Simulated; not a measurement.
# Ti2WC3: the cost of one run

Method: DFT PBE, scalar-relativistic, plane waves, PAW.

1 further run of the same task is left out (it didn't finish).

## Step 1: The structure to begin with

It takes space group P-6m2 (No. 187, hexagonal). Conventional cell: a = 3.216 Å, b = 3.216 Å, c = 9.411 Å, α = 90.00°, β = 90.00°, γ = 120.00°. Ti (site symmetry 3m) has 6 C at 2.43 Å as nearest neighbours. Around W (site symmetry -6m2) lie 6 C at 2.43 Å. Around C (site symmetry 3m) lie 3 Ti at 2.43 Å and 3 W at 2.43 Å. C (site symmetry -6m2) is surrounded by 6 Ti at 2.43 Å.

As a file:

```
CELL_PARAMETERS angstrom
3.21619 0.00000 0.00000
-1.60809 2.78530 0.00000
0.00000 0.00000 9.41071
ATOMIC_POSITIONS crystal
Ti 0.00000 0.00000 0.66667
Ti 0.00000 0.00000 0.33333
W 0.00000 0.00000 0.00000
C 0.66667 0.33333 0.83333
C 0.66667 0.33333 0.16667
C 0.66667 0.33333 0.50000
```

The start is an ordering of an alloy on its end members' structure types: elements ordered on the sites of the WC type, W/Ti on W (P-6m2, No. 187).

## Step 2: The guess as it stands, on a coarse mesh

File input.yaml:

```yaml
crystal:
  lattice:
    - [3.21618727, 0.0, 0.0]
    - [-1.60809364, 2.78529988, 0.0]
    - [0.0, 0.0, 9.41071124]
  atoms:
    - { symbol: Ti, position: [0.0, 0.0, 0.66666667] }
    - { symbol: Ti, position: [0.0, 0.0, 0.33333333] }
    - { symbol: W, position: [0.0, 0.0, 0.0] }
    - { symbol: C, position: [0.66666667, 0.33333333, 0.83333333] }
    - { symbol: C, position: [0.66666667, 0.33333333, 0.16666667] }
    - { symbol: C, position: [0.66666667, 0.33333333, 0.5] }
basis:
  ecutwfc: 420
kpoints:
  mp_grid: { grid: [6, 6, 2] }
hamiltonian:
  xc: pbe
scf:
  occupations: { method: gaussian, width: 0.1 }
  lower_state_search: "off"
output:
  forces: true
  stress: true
  eigenvalues: true
```

Run with:

```
dft run input.yaml --threads 1 --pin off --max-ram 2560MiB --backend cpu --events-out ev --progress --plain --runs-dir out
```

Q: Estimate wall time and peak memory on 1 thread of Intel Xeon Platinum 8259CL at 2.50GHz (Skylake/Cascade Lake), shared host.

About 3.7 s, with a peak of 0.39 GiB.
